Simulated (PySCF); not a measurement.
# C4H9BN2: NMR shifts, electronic excitations and K edges in gas and solvents, part 2 of 2

PySCF 2.14.0. Atoms count from 0.

### 6 TDDFT and polarisability: wB97X-D/def2-SVPD in acetone

Job settings and geometry (Å):

```
{"job": {"kind": "uv", "xc": "wB97X-D", "basis": "def2-SVPD", "solvent": "acetone", "nstates": 6, "ntriplets": 0}, "charge": 0, "multiplicity": 1}
C     -1.762454     2.229239     0.055789
C     -1.462223     1.051494     0.118252
B     -1.097577    -0.455117     0.193317
N     -2.114459    -1.401910    -0.077066
N      0.224251    -0.836537     0.524468
C      1.349552     0.031450     0.768967
C      2.411708    -0.035777    -0.317951
H     -2.026495     3.269670     0.000035
H     -3.057537    -1.120715    -0.298254
H     -1.977824    -2.402067    -0.047542
H      0.454978    -1.823360     0.540206
H      1.809153    -0.203005     1.747633
H      0.966690     1.059902     0.849740
H      1.991509     0.266726    -1.289300
H      2.808374    -1.058658    -0.427505
H      3.260365     0.626500    -0.085436
```

Method: TDDFT wB97X-D/def2-SVPD, vertical, IEF-PCM acetone (non-equilibrium linear response), core orbitals frozen in the response.

The log of the run:

```text
coarse grid: 13136 points
cycle   1  E = -291.8546551683  dE =  8.010e-01  |g| = 4.483e-01  |ddm| = 8.795e+00
cycle   2  E = -291.8808778514  dE = -2.622e-02  |g| = 3.645e-01  |ddm| = 1.855e+00
cycle   3  E = -291.9085116254  dE = -2.763e-02  |g| = 5.742e-02  |ddm| = 6.023e-01
cycle   4  E = -291.9092491468  dE = -7.375e-04  |g| = 3.045e-02  |ddm| = 2.926e-01
cycle   5  E = -291.9094756399  dE = -2.265e-04  |g| = 9.009e-03  |ddm| = 1.038e-01
cycle   6  E = -291.9094964646  dE = -2.082e-05  |g| = 1.985e-03  |ddm| = 3.427e-02
cycle   7  E = -291.9094980406  dE = -1.576e-06  |g| = 5.164e-04  |ddm| = 1.487e-02
final grid: 126376 points
cycle   8  E = -291.9483106049  dE = -8.363e-05  |g| = 7.837e-03  |ddm| = 2.319e-01
cycle   9  E = -291.9483129873  dE = -2.382e-06  |g| = 7.399e-03  |ddm| = 4.344e-02
cycle  10  E = -291.9483241248  dE = -1.114e-05  |g| = 4.680e-04  |ddm| = 1.064e-02
cycle  11  E = -291.9483242006  dE = -7.583e-08  |g| = 2.202e-04  |ddm| = 4.707e-03
cycle  12  E = -291.9483242166  dE = -1.592e-08  |g| = 6.353e-05  |ddm| = 1.259e-03
cycle  13  E = -291.9483242180  dE = -1.468e-09  |g| = 2.474e-05  |ddm| = 3.112e-04
cycle  14  E = -291.9483242183  dE = -2.983e-10  |g| = 9.183e-06  |ddm| = 1.329e-04
converged SCF energy = -291.9483242183

Static polarisability (au): isotropic 103.634, principal 83.223 108.395 119.283

Singlet excitations
state   eV       nm        f      main configurations
  1   5.9867    207.1   0.00135   H-2->L 0.93
  2   6.1389    202.0   0.19189   H->L 0.92
  3   6.2962    196.9   0.00267   H->L+1 0.86
  4   6.4164    193.2   0.06313   H-1->L 0.62, H-2->L+2 0.22
  5   6.7353    184.1   0.00061   H-1->L+2 0.59, H->L+2 0.12, H-1->L+4 0.09
  6   6.9943    177.3   0.01103   H->L+2 0.75, H-1->L+2 0.08
```

Wall time 49 s (1 thread, shared host).

Key values: HOMO -8.52 eV, LUMO 1.73 eV; lowest singlet 5.99 eV.

### 7 TDDFT and polarisability: wB97X-D/def2-SVPD in chloroform

Same as in step 6 but for these lines:

```diff
@@ -1,2 +1,2 @@
-{"job": {"kind": "uv", "xc": "wB97X-D", "basis": "def2-SVPD", "solvent": "acetone", "nstates": 6, "ntriplets": 0}, "charge": 0, "multiplicity": 1}
+{"job": {"kind": "uv", "xc": "wB97X-D", "basis": "def2-SVPD", "solvent": "chloroform", "nstates": 6, "ntriplets": 0}, "charge": 0, "multiplicity": 1}
 C     -1.762454     2.229239     0.055789
```

With the program's defaults for keys left out, this is: TDDFT wB97X-D/def2-SVPD, vertical, IEF-PCM chloroform (non-equilibrium linear response), core orbitals frozen in the response.

The log of the run:

```text
coarse grid: 13136 points
cycle   1  E = -291.8511539699  dE =  8.044e-01  |g| = 4.519e-01  |ddm| = 8.788e+00
cycle   2  E = -291.8770023596  dE = -2.585e-02  |g| = 3.709e-01  |ddm| = 1.764e+00
cycle   3  E = -291.9057280718  dE = -2.873e-02  |g| = 6.119e-02  |ddm| = 6.136e-01
cycle   4  E = -291.9065223614  dE = -7.943e-04  |g| = 3.331e-02  |ddm| = 2.796e-01
cycle   5  E = -291.9067907816  dE = -2.684e-04  |g| = 9.407e-03  |ddm| = 1.024e-01
cycle   6  E = -291.9068131161  dE = -2.233e-05  |g| = 1.849e-03  |ddm| = 3.332e-02
cycle   7  E = -291.9068144748  dE = -1.359e-06  |g| = 4.944e-04  |ddm| = 1.330e-02
final grid: 126376 points
cycle   8  E = -291.9456568307  dE = -8.336e-05  |g| = 7.817e-03  |ddm| = 2.250e-01
cycle   9  E = -291.9456590976  dE = -2.267e-06  |g| = 7.400e-03  |ddm| = 4.085e-02
cycle  10  E = -291.9456702518  dE = -1.115e-05  |g| = 4.602e-04  |ddm| = 1.067e-02
cycle  11  E = -291.9456703222  dE = -7.050e-08  |g| = 2.194e-04  |ddm| = 4.262e-03
cycle  12  E = -291.9456703374  dE = -1.520e-08  |g| = 6.213e-05  |ddm| = 1.144e-03
cycle  13  E = -291.9456703388  dE = -1.328e-09  |g| = 2.420e-05  |ddm| = 2.737e-04
cycle  14  E = -291.9456703391  dE = -2.750e-10  |g| = 9.234e-06  |ddm| = 1.212e-04
converged SCF energy = -291.9456703391

Static polarisability (au): isotropic 96.410, principal 75.683 101.899 111.647

Singlet excitations
state   eV       nm        f      main configurations
  1   5.9678    207.8   0.00076   H-2->L 0.93
  2   6.1674    201.0   0.19655   H->L 0.89
  3   6.2716    197.7   0.00260   H->L+1 0.86
  4   6.3969    193.8   0.06895   H-1->L 0.60, H-2->L+2 0.20
  5   6.7105    184.8   0.00050   H-1->L+2 0.56, H-1->L+4 0.14, H->L+2 0.09
  6   6.9895    177.4   0.01338   H->L+2 0.75, H-1->L+1 0.08
```

It took 49 s on 1 thread, shared host.

This run: HOMO -8.52 eV, LUMO 1.79 eV; lowest singlet 5.97 eV.

### 8 Core excitations: BHandHLYP/aug-pcX-1+pcseg-1

Same as in step 7 but for these lines:

```diff
@@ -1,2 +1,2 @@
-{"job": {"kind": "uv", "xc": "wB97X-D", "basis": "def2-SVPD", "solvent": "chloroform", "nstates": 6, "ntriplets": 0}, "charge": 0, "multiplicity": 1}
+{"job": {"kind": "xas", "xc": "BHandHLYP", "basis": {"default": "aug-pcX-1", "H": "pcseg-1"}}, "charge": 0, "multiplicity": 1}
 C     -1.762454     2.229239     0.055789
```

Method: core-valence-separated TDA BHandHLYP/aug-pcX-1 H:pcseg-1, K edges, non-relativistic, gas phase.

The log of the run:

```text
coarse grid: 13136 points
cycle   1  E = -291.9149192134  dE =  8.305e-01  |g| = 4.703e-01  |ddm| = 4.642e+00
cycle   2  E = -291.9358915047  dE = -2.097e-02  |g| = 4.030e-01  |ddm| = 9.289e-01
cycle   3  E = -291.9697987770  dE = -3.391e-02  |g| = 1.100e-01  |ddm| = 4.164e-01
cycle   4  E = -291.9720008527  dE = -2.202e-03  |g| = 5.808e-02  |ddm| = 1.343e-01
cycle   5  E = -291.9727876723  dE = -7.868e-04  |g| = 9.513e-03  |ddm| = 6.598e-02
cycle   6  E = -291.9728078875  dE = -2.022e-05  |g| = 2.107e-03  |ddm| = 1.082e-02
cycle   7  E = -291.9728089646  dE = -1.077e-06  |g| = 3.516e-04  |ddm| = 2.681e-03
final grid: 126376 points
cycle   8  E = -292.0219524541  dE = -8.068e-05  |g| = 3.759e-03  |ddm| = 4.693e-02
cycle   9  E = -292.0219530916  dE = -6.376e-07  |g| = 3.248e-03  |ddm| = 7.109e-03
cycle  10  E = -292.0219552428  dE = -2.151e-06  |g| = 3.201e-04  |ddm| = 2.788e-03
cycle  11  E = -292.0219552599  dE = -1.712e-08  |g| = 1.956e-04  |ddm| = 5.001e-04
cycle  12  E = -292.0219552685  dE = -8.626e-09  |g| = 4.682e-05  |ddm| = 1.902e-04
cycle  13  E = -292.0219552690  dE = -4.550e-10  |g| = 2.501e-05  |ddm| = 7.239e-05
converged SCF energy = -292.0219552690

B K edge
   eV          f      from atoms
  188.462   0.06890   B2
  190.837   0.00110   B2
  191.134   0.00434   B2
  191.613   0.00364   B2
  191.841   0.00008   B2
  191.965   0.00109   B2
  192.581   0.00010   B2
  192.724   0.00076   B2

C K edge
   eV          f      from atoms
  282.746   0.05189   C1
  282.959   0.06185   C1
  282.987   0.04954   C0
  283.586   0.05318   C0
  285.143   0.00940   C6
  285.703   0.01055   C0
  285.763   0.00046   C1
  285.852   0.02490   C6
  286.049   0.02290   C6
  286.211   0.01802   C5
  286.262   0.00035   C1
  286.431   0.00382   C6
  286.444   0.00115   C1
  286.455   0.00322   C0
  286.537   0.00494   C1
  286.689   0.00261   C6
  286.804   0.00263   C1
  286.846   0.00281   C0 C1
  286.887   0.00426   C6
  286.964   0.01305   C5

N K edge
   eV          f      from atoms
  399.012   0.00909   N3
  399.261   0.01887   N4
  399.304   0.02031   N4
  399.331   0.02045   N3
  399.928   0.02772   N3
  400.846   0.00078   N4
  400.985   0.00186   N4
  401.020   0.00131   N3
  401.080   0.00378   N3
  401.126   0.00150   N4
  401.375   0.00280   N3
  401.406   0.00195   N4
```

Wall time 47 s (1 thread, shared host).

### 9 Comparing the runs: NMR shifts

Shifts (ppm) of some atoms, chosen among heavy atoms and hydrogens apart, means over like atoms, with basis size and wall time:

| run | C0 | C1 | C5 | H10 | H8 | N4 | N3 | functions | time |
| --- | --- | --- | --- | --- | --- | --- | --- | --- | --- |
| PBE0/pcSseg-1 in acetone | 99.0 | 92.0 | 42.4 | 2.70 | 2.60 | 103.4 | 72.1 | 164 | 29 s |
| PBE0/pcSseg-1 in chloroform | 98.1 | 91.7 | 42.1 | 2.49 | 2.47 | 102.5 | 71.1 | 164 | 30 s |

The continuum's effect on the ground state:

| solvent | ε | polarisation energy (Eh) | μ (D) |
| --- | --- | --- | --- |
| chloroform | 4.71 | -0.0082 | 1.66 |
| acetone | 20.49 | -0.0114 | 1.77 |

### 10 Side by side: electronic excitations

Excitations and ground-state properties, with basis size and wall time:

| run | lowest singlet (eV) | brightest (eV) | f | gap (eV) | α (Å³) | μ (D) | functions | time |
| --- | --- | --- | --- | --- | --- | --- | --- | --- |
| wB97X-D/def2-SVPD | 5.92 | 6.45 | 0.117 | 10.40 | 11.70 | 1.25 | 212 | 59 s |
| wB97X-D/def2-SVPD in acetone | 5.99 | 6.14 | 0.192 | 10.25 | 15.36 | 1.72 | 212 | 49 s |
| wB97X-D/def2-SVPD in chloroform | 5.97 | 6.17 | 0.197 | 10.30 | 14.29 | 1.58 | 212 | 49 s |

The continuum's effect on the ground state:

| solvent | ε | polarisation energy (Eh) | μ (D) |
| --- | --- | --- | --- |
| chloroform | 4.71 | -0.0081 | 1.58 |
| acetone | 20.49 | -0.0114 | 1.72 |

### 11 Summary of results

The summary covers parts 1 to 2.

| quantity | value |
| --- | --- |
| point group | C1 |
| rotational constants (main isotopes) | 3.39, 1.76, 1.25 GHz |
| ¹³C shifts against TMS (PBE0/pcSseg-1, acetone) | 99.0, 92.0, 42.4, 22.0 ppm |
| ¹H shifts against TMS (PBE0/pcSseg-1, acetone, means over atoms taken as alike) | 3.15, 2.73, 2.70, 2.60, 1.04 ppm |
| ¹¹B shifts against BF3·OEt2 (PBE0/pcSseg-1, acetone) | 19.4 ppm |
| ¹⁵N shifts against NH3 (PBE0/pcSseg-1, acetone) | 103.4, 72.1 ppm |
| lowest singlet (wB97X-D/def2-SVPD) | 5.92 eV (210 nm), f = 0.000 |
| brightest single state of those computed | state 4, 6.45 eV, f = 0.117 |
| B K edge | first line 188.46 eV, strongest 188.46 eV (f = 0.069) |
| C K edge | first line 282.75 eV, strongest 282.96 eV (f = 0.062) |
| N K edge | first line 399.01 eV, strongest 399.93 eV (f = 0.028) |
| range of the shift of N3 | 71.1 to 72.1 ppm |
| range of the lowest singlet | 5.92 to 5.99 eV |

Relaxing lowered the energy by 0.059 eV in 4 steps; the close pair that moved most is C1–B2, from 1.529 to 1.552 Å. At PBE0/pcSseg-1: The largest span, 304 ppm, is at C1, where the paramagnetic term is -165 ppm. The first singlet state (HOMO−2→LUMO+1 0.90) lies at 5.92 eV and is dark; of the 6 states computed, the strongest absorption comes from state 4 at 6.45 eV. At the B edge the strongest single line lifts a 1s electron of B2 into several orbitals, led by LUMO+4 (weight 0.44), and it is the first line. At the C edge the strongest single line lifts a 1s electron of C1 into several orbitals, led by LUMO+6 (weight 0.30), 0.2 eV above the first line. At the N edge the strongest single line lifts a 1s electron of N3 into several orbitals, led by LUMO+2 (weight 0.21), 0.9 eV above the first line. Absolute edge energies from this method are off by several eV; spacings are better. Across the 2 runs the shift of N3 moves most, between 71.1 (PBE0/pcSseg-1 in chloroform) and 72.1 ppm (PBE0/pcSseg-1 in acetone). Part of that comes from the computed reference. The continuum holds electrostatics alone: no hydrogen bonds to the solvent, and the gas-phase geometry is kept. The lowest singlet runs from 5.92 eV (wB97X-D/def2-SVPD) to 5.99 eV (wB97X-D/def2-SVPD in acetone), while the orbital gap spans 10.25 to 10.40 eV. The lowest state need not be the same one in every run.
